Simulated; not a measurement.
# Al7Tl: one candidate of a structure search, part 4 of 4

The task: take a trial cell of Al7Tl to zero force and stress, then test the end with a random kick.

DFT PBE, scalar-relativistic, plane waves, PAW. The steps go on from the part before.

### 9 The kicked end on a coarse mesh

The end of the kicked run is made exact in the group found at a tolerance of 0.05 Å and reduced to its primitive cell.

File input.yaml:

```yaml
crystal:
  lattice:
    - [5.1635484671, 0.0, 0.0]
    - [0.6000439275, 5.4329934684, 0.0]
    - [1.2188445524, 0.4965662762, 5.3852660489]
  atoms:
    - { symbol: Al, position: [0.9843456554, 0.3635413963, 0.0705072165] }
    - { symbol: Al, position: [0.4611776183, 0.1255846666, 0.2054681598] }
    - { symbol: Al, position: [0.9587344314, 0.8984614372, 0.3523537095] }
    - { symbol: Al, position: [0.5162088172, 0.1455742743, 0.6862511859] }
    - { symbol: Al, position: [0.017647676, 0.3921455666, 0.5471378631] }
    - { symbol: Al, position: [0.5237752383, 0.5836311972, 0.902156714] }
    - { symbol: Al, position: [0.512862721, 0.6153155901, 0.3962885647] }
    - { symbol: Tl, position: [0.0252478423, 0.8757458719, 0.8398365865] }
basis:
  ecutwfc: 420
kpoints:
  mp_grid: { grid: [4, 4, 4] }
hamiltonian:
  xc: pbe
scf:
  occupations: { method: gaussian, width: 0.1 }
  lower_state_search: "off"
output:
  forces: true
  stress: true
  eigenvalues: true
```

The run is started by

```
dft run input.yaml --threads 1 --pin off --max-ram 2048MiB --backend cpu --events-out ev --progress --plain --runs-dir out
```

The log of the run (excerpt; [...] marks lines left out):

```text
[...]
SCF converged after 6 iterations
Free energy (F): -15205.263888 eV
[...]
E sigma→0 (E₀):  -15205.259883 eV
Entropy (-TS):   -0.008009 eV (-1.001 meV/atom)
Fermi energy:    7.978013 eV
[...]
--- Forces (eV/Å), atoms counted from 1 ---
  atom   1  Al     0.00342582    -0.00191721    -0.00207013
  atom   2  Al    -0.00482345     0.01251391    -0.00231731
  atom   3  Al     0.01082316     0.00169996    -0.00086531
[...]
  atom   6  Al    -0.00196283     0.00404340     0.00347872
  atom   7  Al    -0.00563637    -0.01778717     0.01209817
  atom   8  Tl    -0.00664004     0.00867198    -0.00515830
[...]
--- Stress (GPa, compression-positive) ---
        0.167419       0.057691      -0.063715
        0.057691       0.017816       0.162664
       -0.063715       0.162664       0.038577
  P = ⅓ Tr σ = 0.0746 GPa (0.746 kbar)
--- Band table (eV; the first three rows and the last of 36) ---
[... band rows left out ...]
[...]
```

Wall time 11 s (1 thread of Arm Neoverse V1, shared host); peak memory 0.38 GiB.

From the probe: pressure 0.1 GPa, largest force 0.02 eV/Å, gap on this mesh none (metal). The coarse relaxation is skipped.

### 10 Final relaxation (after the kick)

Changes to input.yaml since step 9:

```diff
@@ -17,3 +17,3 @@
 kpoints:
-  mp_grid: { grid: [4, 4, 4] }
+  mp_grid: { grid: [8, 8, 8] }
 hamiltonian:
@@ -22,3 +22,2 @@
   occupations: { method: gaussian, width: 0.1 }
-  lower_state_search: "off"
 output:
@@ -27 +26,10 @@
   eigenvalues: true
+  write_density: true
+  write_potential: true
+  elf: true
+  volumetric_format: npy
+relax:
+  adjacent_minimum: "off"
+  f_tol: 0.01
+  max_steps: 80
+  cell: { stress_tol: 0.05 }
```

The run is started by

```
dft run input.yaml --threads 1 --pin off --max-ram 2048MiB --backend cpu --events-out ev --progress --plain --runs-dir out
```

The log of the run:

```text
Warning: RAYON_NUM_THREADS=1 ignored (pool sized by the plan → 1); use --threads N
[... 9 set-up lines as earlier in the session ...]
Crystal: 8 atoms, lattice volume = 151.076 Å³
Basis set: ecut = 420 eV, 2961 PW (Γ), exchange–correlation on 72×80×80 points (8 copies of the dense FFT grid, shifted against one another)
Bands: 25, of which v1, the nominal top of the filled ones, is band 17 counted from 1 (16 counted from 0)
[... 1 set-up line as earlier in the session ...]
Space group: P1 (ITA 1), of the structure as read, at distance tolerance 5.3e-5 Å
k-points: 260 of 512 (time reversal used)
[... 8 set-up lines as earlier in the session ...]
SCF iter   1: F=—  HF=-15205.161990 eV  |F-HF|=—  |Δ(HF+E_count)|=         —  Δρ=1.22e-3  dr2=3.16e-3  ethr=1.77e-3  ⟨swp⟩=6.9  Hψ=34527  notcnv=0  defer=2
preconditioner: auto → Kerker (q_TF=auto, 2.128 Å⁻¹)  [metal: Δε(μ)=0.007 eV  Ē_g=8.610 eV  σ=0.100 eV  W_gap=0.04  n_scr=22 (ndim 8)  ℏωp=17.6 eV  f_vac=0.000  D(μ)=3.23/eV (n_scr^D=20)]
SCF iter   2: F=—  HF=-15205.161859 eV  |F-HF|=—  |Δ(HF+E_count)|=   1.31e-4  Δρ=7.54e-4  dr2=1.27e-3  ethr=9.30e-6  ⟨swp⟩=2.4  Hψ=11854  notcnv=0  defer=3
SCF iter   3: F=—  HF=-15205.161724 eV  |F-HF|=—  |Δ(HF+E_count)|=   1.34e-4  Δρ=1.16e-4  dr2=3.14e-5  ethr=3.74e-6  ⟨swp⟩=2.3  Hψ=8745  notcnv=0  defer=3
SCF iter   4: F=—  HF=-15205.161655 eV  |F-HF|=—  |Δ(HF+E_count)|=   6.93e-5  Δρ=3.73e-5  dr2=4.04e-6  ethr=9.24e-8  ⟨swp⟩=2.4  Hψ=9191  notcnv=0  defer=3
SCF iter   5: F=—  HF=-15205.161654 eV  |F-HF|=—  |Δ(HF+E_count)|=   8.09e-7  Δρ=1.10e-5  dr2=3.81e-7  ethr=1.19e-8  ⟨swp⟩=2.2  Hψ=8316  notcnv=0  defer=3
SCF iter   6: F=-15205.161654 eV  HF=-15205.161654 eV  |F-HF|=5.58e-9  |Δ(HF+E_count)|=   8.27e-8  Δρ=1.74e-6  dr2=9.39e-9  ethr=2.94e-10  ⟨swp⟩=11.4  Hψ=41904  notcnv=0
SCF 1 converged in 6 iterations: F = -15205.161654 eV  dr2 = 9.39e-9
relax step   1: F+E_penalty+E_count = -15205.16165395 eV  Δ(F+E_penalty+E_count) = +0.000e0 eV  max|allowed force component| = 7.179e-2 eV/Å  Δτ_max = 0.0000 Å  P = +0.131 GPa  Ω = 151.076 Å³  (6 SCF iters, dr2 threshold 1.00e-7 eV, accepted)
Crystal: 8 atoms, lattice volume = 149.736 Å³
Basis set: ecut = 420 eV, 2923 PW (Γ), exchange–correlation on 72×80×80 points (8 copies of the dense FFT grid, shifted against one another)
[... 2 set-up lines as earlier in the session ...]
iter 1 solved again at ethr=5.22e-5 eV; its pass at ethr=3.10e-3 eV (dr2=1.77e-2 eV) is discarded
SCF iter   1: F=—  HF=-15205.267330 eV  |F-HF|=—  |Δ(HF+E_count)|=         —  Δρ=2.88e-3  dr2=1.81e-2  ethr=5.22e-5  ⟨swp⟩=1.0  Hψ=43532  notcnv=0
preconditioner: auto → Kerker (q_TF=auto, 2.131 Å⁻¹)  [metal: Δε(μ)=0.003 eV  Ē_g=8.642 eV  σ=0.100 eV  W_gap=0.02  n_scr=22 (ndim 8)  ℏωp=17.7 eV  f_vac=0.000  D(μ)=3.30/eV (n_scr^D=20)]
SCF iter   2: F=—  HF=-15205.264327 eV  |F-HF|=—  |Δ(HF+E_count)|=   3.00e-3  Δρ=1.81e-3  dr2=7.19e-3  ethr=5.22e-5  ⟨swp⟩=1.0  Hψ=6500  notcnv=0
SCF iter   3: F=—  HF=-15205.262355 eV  |F-HF|=—  |Δ(HF+E_count)|=   1.97e-3  Δρ=1.03e-4  dr2=1.57e-5  ethr=2.11e-5  ⟨swp⟩=2.2  Hψ=9609  notcnv=0
SCF iter   4: F=—  HF=-15205.262394 eV  |F-HF|=—  |Δ(HF+E_count)|=   3.86e-5  Δρ=2.70e-5  dr2=1.22e-6  ethr=2.35e-9  ⟨swp⟩=11.3  Hψ=50105  notcnv=0
SCF iter   5: F=-15205.262393 eV  HF=-15205.262393 eV  |F-HF|=2.19e-8  |Δ(HF+E_count)|=   1.46e-7  Δρ=5.93e-6  dr2=5.89e-8  ethr=2.35e-9  ⟨swp⟩=8.0  Hψ=36029  notcnv=0
SCF 2 converged in 5 iterations: F = -15205.262393 eV  dr2 = 5.89e-8
relax step   2: F+E_penalty+E_count = -15205.26239346 eV  Δ(F+E_penalty+E_count) = -1.007e-1 eV  max|allowed force component| = 7.786e-2 eV/Å  Δτ_max = 0.0326 Å  P = +0.270 GPa  Ω = 149.736 Å³  energy of the carried Pulay correction = +4.517e-4 eV  (5 SCF iters, dr2 threshold 8.00e-7 eV, accepted)
Crystal: 8 atoms, lattice volume = 149.248 Å³
Basis set: ecut = 420 eV, 2909 PW (Γ), exchange–correlation on 72×80×80 points (8 copies of the dense FFT grid, shifted against one another)
```

Wall time 4.8 min (1 thread of Arm Neoverse V1, shared host).

The run hit its time limit, so its numbers aren't used.

### 11 Results

This closing draws on all 4 parts. Changes of volume or cell count from the first structure of part 1.

| quantity | value |
| --- | --- |
| symmetry at the first end (tolerance 0.05 Å) | space group Pm-3m (No. 221) |
| conventional cell | a = 5.562 Å, b = 5.562 Å, c = 5.562 Å, α = 90.00°, β = 90.00°, γ = 90.00° |
| volume | 21.51 Å³/atom |
| energy over the elements | +0.41 eV/atom |
| gap on the mesh | none (metal) |

The space group Pm-3m (No. 221) is kept, and the volume per atom grows by 9.2 % from the first guess. The formation energy is positive, so the separate elements lie lower. The kicked cell fell well below the first end on the coarse mesh, so that end is a saddle point or a shallow minimum. Spin-orbit coupling is left out for Tl.
